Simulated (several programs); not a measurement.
**CSiHH (chair-type functionalised monolayer) from semi-empirical methods to plane-wave DFT**

CSiHH (chair-type functionalised monolayer), relaxed with r2SCAN in the unnamed code, was computed with several methods. The sheet's in-plane cell has a = 3.103 Å, b = 3.103 Å (γ = 120.0°), and its outermost atoms lie 3.16 Å apart along the normal. C is surrounded by 1 H at 1.10 Å and 3 Si at 1.88 Å; Si is surrounded by 1 H at 1.49 Å and 3 C at 1.88 Å; H is surrounded by 1 C at 1.10 Å; H is surrounded by 1 Si at 1.49 Å. All values are calculated for a non-magnetic cell, which may be hypothetical.

```
C Si H
1.0
     3.10332    0.00000    0.00000
    -1.55166    2.68755    0.00000
     0.00000    0.00000   29.87067
C Si H
1 1 2
Direct
  0.33333 0.66667 0.34459
  0.66667 0.33333 0.32549
  0.33333 0.66667 0.38144
  0.66667 0.33333 0.27572
```
Two periodic directions, a and b.

Gaps and times are for a single point on this cell. Times are rough, from shared hosts (Intel Xeon 6975P-C). PM6 (MOPAC), PM7 (MOPAC), GFN1-xTB (tblite), GFN2-xTB (tblite) treat a cluster of cells at its zone centre, which samples few k points: where these miss a band edge, the gap comes out too large for that reason alone. Gaps from k meshes are read at a limited set of points (mesh, symmetry points, PBE's band edges), so each method's own least gap may be somewhat smaller. xTB and the PM methods were fitted mostly to molecules, and can miss a solid's gap by electronvolts. Minimal bases can be far off for gaps. Times of the plane-wave rungs are withheld (a dash), since they come from other jobs, hosts and meshes; the meshes of hybrids and Hartree-Fock don't converge their gaps to the digits shown. GLLB-SC's gap includes the derivative discontinuity. d marks a direct gap, i an indirect one (no mark: not told apart).

```json
{"method": "PM7 (MOPAC)", "kind": "semi-empirical", "gap (eV)": "9.61", "atoms computed": "cluster", "processor time": "–"}
{"method": "GFN1-xTB (tblite)", "kind": "tight binding", "gap (eV)": "4.39", "atoms computed": "cluster", "processor time": "–"}
{"method": "light PBE (260 eV, its own mesh)", "kind": "light plane-wave", "gap (eV)": "3.71 d", "atoms computed": "4", "processor time": "1.3 s"}
{"method": "GFN2-xTB (tblite)", "kind": "tight binding", "gap (eV)": "3.88", "atoms computed": "cluster", "processor time": "–"}
{"method": "PM6 (MOPAC)", "kind": "semi-empirical", "gap (eV)": "10.17", "atoms computed": "cluster", "processor time": "–"}
{"method": "PBE/single zeta (GPAW)", "kind": "small basis", "gap (eV)": "6.38 i", "atoms computed": "4", "processor time": "–"}
{"method": "PBE", "kind": "semilocal", "gap (eV)": "3.75 d", "atoms computed": "4", "processor time": "–"}
{"method": "LDA", "kind": "semilocal", "gap (eV)": "3.86 d", "atoms computed": "4", "processor time": "–"}
{"method": "r2SCAN", "kind": "semilocal", "gap (eV)": "4.41 d", "atoms computed": "4", "processor time": "–"}
{"method": "GLLB-SC (GPAW)", "kind": "model potential", "gap (eV)": "6.38", "atoms computed": "4", "processor time": "–"}
{"method": "HSE06", "kind": "hybrid", "gap (eV)": "4.59 d", "atoms computed": "4", "processor time": "–"}
{"method": "PBE0", "kind": "hybrid", "gap (eV)": "5.20 d", "atoms computed": "4", "processor time": "–"}
{"method": "r2SCANh", "kind": "hybrid", "gap (eV)": "4.88 d", "atoms computed": "4", "processor time": "–"}
{"method": "LC-ωPBE", "kind": "hybrid", "gap (eV)": "8.10 d", "atoms computed": "4", "processor time": "–"}
```

Against HSE06 (4.59 eV) the nearest gap at the points sampled is that of r2SCAN (-0.18 eV) and the farthest that of PM6 (MOPAC) (+5.59 eV). HSE06 is only a yardstick of convenience: for gaps this wide it usually falls short of measured ones, so a larger value can be the better one.
